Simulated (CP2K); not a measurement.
# ZrCl4 (zirconium tetrachloride): PBE0/TZV2P-MOLOPT-PBE0-GTH (core potential)

Aim: the energy change on altering one bond length of ZrCl4 (zirconium tetrachloride) at PBE0/TZV2P-MOLOPT-PBE0-GTH (core potential), from 2 runs. 

Program for the calculation: CP2K 2026.2.

5 further runs of the same task are left out: 2 that didn't finish, 3 set aside as unsound or not needed.

### Step 1. The structure to begin with

ZrCl4 has 5 atoms, charge 0, and is taken as a singlet. SMILES: `Cl[Zr](Cl)(Cl)Cl`. The shape is that of a PBE0-D4/def2-TZVP optimisation.

Bond lengths: Cl1–Zr2 2.316 Å, Zr2–Cl3 2.316 Å, Zr2–Cl4 2.316 Å, Zr2–Cl5 2.316 Å. Angles: Cl1–Zr2–Cl3 109.5°, Cl1–Zr2–Cl4 109.5°, Cl1–Zr2–Cl5 109.5°, Cl3–Zr2–Cl4 109.5°, Cl3–Zr2–Cl5 109.5°, Cl4–Zr2–Cl5 109.5°.

### Step 2. The energy at PBE0/TZV2P-MOLOPT-PBE0-GTH (core potential)

molecule.xyz

```xyz
5

Cl    -0.109970    -0.230800     2.301810
Zr     0.000020     0.000000    -0.000020
Cl     1.545400    -1.499220    -0.853260
Cl    -2.081750    -0.430080    -0.919260
Cl     0.646280     2.160110    -0.529270
```

gas.inp

```
&force_eval
 method QUICKSTEP
 &dft
  basis_set_file_name BASIS_MOLOPT_UZH
  basis_set_file_name BASIS_ADMM_UZH
  potential_file_name POTENTIAL_UZH
  &qs
   method GPW
   eps_default 1.0E-10
  &end
  # real-space grids
  &mgrid
   cutoff 400
   rel_cutoff 50
   ngrids 4
  &end
  &poisson
   periodic NONE
   poisson_solver MULTIPOLE
  &end
  # SCF settings
  &scf
   scf_guess ATOMIC
   eps_scf 1.0E-06
   max_scf 50
   &ot
    minimizer DIIS
    preconditioner FULL_ALL
   &end
   &outer_scf
    eps_scf 1.0E-06
    max_scf 5
   &end
  &end
  # exchange and correlation
  &xc
   &xc_functional
    &pbe
     scale_x 0.75
     scale_c 1.0
    &end
   &end
   # exact exchange
   &hf
    fraction 0.25
    &screening
     eps_schwarz 1.0E-09
    &end
    &memory
     max_memory 1050
    &end
   &end
  &end
  &auxiliary_density_matrix_method
   admm_type ADMMS
   exch_correction_func PBEX
  &end
  &print
   &moments
    periodic F
    reference COM
    max_moment 1
   &end
   &mo_cubes
    nlumo 3
    nhomo -1
    write_cube F
   &end
   &hirshfeld OFF
   &end
  &end
 &end
 # atoms, cell and kinds
 &subsys
  &cell
   abc 10.6 10.7 10.2
   periodic NONE
  &end
  &topology
   coord_file_name molecule.xyz
   coord_file_format XYZ
   &center_coordinates
   &end
  &end
  &kind Cl
   basis_set ORB TZV2P-MOLOPT-PBE0-GTH-q7
   basis_set AUX_FIT admm-tzp-q7
   potential GTH-PBE0-q7
  &end
  &kind Zr
   basis_set ORB TZV2P-MOLOPT-PBE0-GTH-q12
   basis_set AUX_FIT admm-tzp-q12
   potential GTH-PBE0-q12
  &end
 &end
&end

&global
 project gas
 run_type ENERGY
 print_level MEDIUM
&end
```

Run with:

```sh
$ OMP_NUM_THREADS=1 cp2k.psmp -i gas.inp -o gas.out
```

Standard output:

```text
CP2K| version string:                                       CP2K version 2026.2
[...]
 GLOBAL| Method name                                                        CP2K
[...]
 GLOBAL| Run type                                                         ENERGY
[...]
 DFT| Spin restricted Kohn-Sham (RKS) calculation                            RKS
 DFT| Multiplicity                                                             1
[...]
 DFT| Charge                                                                   0
[...]
 FUNCTIONAL| PBE:
 QS| Method:                                                                 GPW
[...]
 QS| Density cutoff [a.u.]:                                                200.0
[...]
 QS| Relative density cutoff [a.u.]:                                        25.0
[...]
                             - Atoms:                                          5
[...]
                             - Spherical basis functions:                    158
[...]
 Number of electrons:                                                         40
[...]
     1 OT DIIS     0.15E+00    4.2     0.09893193      -104.4204470648 -1.04E+02
[...]
    37 OT DIIS     0.15E+00    2.9     0.00000061      -106.9445777273 -1.24E-10
  *** SCF run converged in    37 steps ***
[...]
  Overlap energy of the core charge distribution:               0.00000000022332
  Self energy of the core charge distribution:               -220.02399028520279
  Core Hamiltonian energy:                                     49.83980191206728
  Hartree energy:                                              80.77893028380188
  Exchange-correlation energy:                                -13.52370652486770
  Hartree-Fock Exchange energy:                                -4.01561311332269
  Total energy:                                              -106.94457772730071
[...]
                     Mulliken Population Analysis
 #  Atom  Element  Kind  Atomic population                           Net charge
       1     Cl       1          7.372799                             -0.372799
       2     Zr       2         10.504069                              1.495931
       3     Cl       1          7.375425                             -0.375425
       4     Cl       1          7.374047                             -0.374047
       5     Cl       1          7.373660                             -0.373660
 # Total charge                             40.000000                  0.000000
[...]
  Dipole moment [Debye]
    X= -0.9951287E-02 Y=  0.1253171E-01 Z=  0.1902898E-01  Total=      0.0248631
[...]
 HOMO - LUMO gap [eV] :    7.064936
 ENERGY| Total FORCE_EVAL ( QS ) energy [hartree]           -106.944577727300711
[...]
```

It took 1.8 min on 1 thread of Arm Neoverse V2, shared host; peak memory 1.1 GiB.

### Step 3. The distorted shape

molecule.inp

```
&FORCE_EVAL
  METHOD QUICKSTEP
  &DFT
    BASIS_SET_FILE_NAME BASIS_MOLOPT_UZH
    BASIS_SET_FILE_NAME BASIS_ADMM_UZH
    POTENTIAL_FILE_NAME POTENTIAL_UZH
    # Quickstep
    &QS
      METHOD GPW
      EPS_DEFAULT 1.0E-10
    &END
    &MGRID
      CUTOFF 400
      REL_CUTOFF 50
      NGRIDS 4
    &END
    # no periodic images
    &POISSON
      PERIODIC NONE
      POISSON_SOLVER MULTIPOLE
    &END
    &SCF
      SCF_GUESS ATOMIC
      EPS_SCF 1.0E-06
      MAX_SCF 50
      &OT
        MINIMIZER DIIS
        PRECONDITIONER FULL_ALL
      &END
      &OUTER_SCF
        EPS_SCF 1.0E-06
        MAX_SCF 5
      &END
    &END
    &XC
      &XC_FUNCTIONAL
        &PBE
          SCALE_X 0.75
          SCALE_C 1.0
        &END
      &END
      # exact exchange
      &HF
        FRACTION 0.25
        &SCREENING
          EPS_SCHWARZ 1.0E-09
        &END
        &MEMORY
          MAX_MEMORY 1050
        &END
      &END
    &END
    &AUXILIARY_DENSITY_MATRIX_METHOD
      ADMM_TYPE ADMMS
      EXCH_CORRECTION_FUNC PBEX
    &END
    # extra output
    &PRINT
      &MOMENTS
        PERIODIC F
        REFERENCE COM
        MAX_MOMENT 1
      &END
      &MO_CUBES
        NLUMO 5
        NHOMO -1
        WRITE_CUBE F
      &END
      &HIRSHFELD OFF
      &END
    &END
  &END
  &SUBSYS
    &CELL
      ABC 10.9 10.7 10.4
      PERIODIC NONE
    &END
    &COORD
      Cl     5.764351     4.788755     6.879484
      Zr     5.874341     5.019555     4.577654
      Cl     7.419721     3.520335     3.724414
      Cl     3.480279     4.524958     3.520516
      Cl     6.520601     7.179665     4.048404
    &END
    &KIND Cl
      BASIS_SET ORB TZV2P-MOLOPT-PBE0-GTH-q7
      BASIS_SET AUX_FIT admm-tzp-q7
      POTENTIAL GTH-PBE0-q7
    &END
    &KIND Zr
      BASIS_SET ORB TZV2P-MOLOPT-PBE0-GTH-q12
      BASIS_SET AUX_FIT admm-tzp-q12
      POTENTIAL GTH-PBE0-q12
    &END
  &END
&END

&GLOBAL
  PROJECT_NAME molecule
  RUN_TYPE ENERGY
  PRINT_LEVEL MEDIUM
&END
```

Run with:

```sh
$ OMP_NUM_THREADS=1 cp2k.psmp molecule.inp > molecule.out
```

Standard output:

```text
CP2K| version string:                                       CP2K version 2026.2
[...]
 GLOBAL| Method name                                                        CP2K
[...]
 GLOBAL| Run type                                                         ENERGY
[...]
 DFT| Spin restricted Kohn-Sham (RKS) calculation                            RKS
 DFT| Multiplicity                                                             1
[...]
 DFT| Charge                                                                   0
[...]
 FUNCTIONAL| PBE:
 QS| Method:                                                                 GPW
[...]
 QS| Density cutoff [a.u.]:                                                200.0
[...]
 QS| Relative density cutoff [a.u.]:                                        25.0
[...]
                             - Atoms:                                          5
[...]
                             - Spherical basis functions:                    158
[...]
 Number of electrons:                                                         40
[...]
     1 OT DIIS     0.15E+00    4.5     0.09577309      -104.3951186875 -1.04E+02
[...]
    38 OT DIIS     0.15E+00    3.0     0.00000098      -106.9215473489 -3.44E-10
  *** SCF run converged in    38 steps ***
[...]
  Overlap energy of the core charge distribution:               0.00000000016749
  Self energy of the core charge distribution:               -220.02399028520279
  Core Hamiltonian energy:                                     49.60866515711329
  Hartree energy:                                              80.95813778741432
  Exchange-correlation energy:                                -13.46668398367199
  Hartree-Fock Exchange energy:                                -3.99767602467943
  Total energy:                                              -106.92154734885911
[...]
                     Mulliken Population Analysis
 #  Atom  Element  Kind  Atomic population                           Net charge
       1     Cl       1          7.344464                             -0.344464
       2     Zr       2         10.532677                              1.467323
       3     Cl       1          7.347246                             -0.347246
       4     Cl       1          7.429460                             -0.429460
       5     Cl       1          7.346153                             -0.346153
 # Total charge                             40.000000                  0.000000
[...]
  Dipole moment [Debye]
    X=  0.1913818E+01 Y=  0.4138619E+00 Z=  0.8741515E+00  Total=      2.1443234
[...]
 HOMO - LUMO gap [eV] :    5.761382
 ENERGY| Total FORCE_EVAL ( QS ) energy [hartree]           -106.921547348859107
[...]
```

It took 2 min on 1 thread of Arm Neoverse V2, shared host; peak memory 1.1 GiB.

### Step 4. Outcome

At PBE0/TZV2P-MOLOPT-PBE0-GTH (core potential):

| quantity | value |
| --- | --- |
| first shape: total energy | -106.94458 Eh |
| first shape: dipole moment | 0.02 D |
| first shape: HOMO energy | -9.72 eV |
| first shape: LUMO energy | -2.65 eV |
| first shape: HOMO–LUMO gap | 7.06 eV |
| distorted shape: total energy | -106.92155 Eh |
| distorted shape: dipole moment | 2.14 D |
| distorted shape: HOMO energy | -8.95 eV |
| distorted shape: LUMO energy | -3.19 eV |
| distorted shape: HOMO–LUMO gap | 5.76 eV |
| energy change with the Zr2–Cl4 bond stretched from 2.316 to 2.663 Å | 0.627 eV |

In words: With the Zr2–Cl4 bond stretched from 2.316 to 2.663 Å the energy rises by 0.63 eV (14.5 kcal/mol).
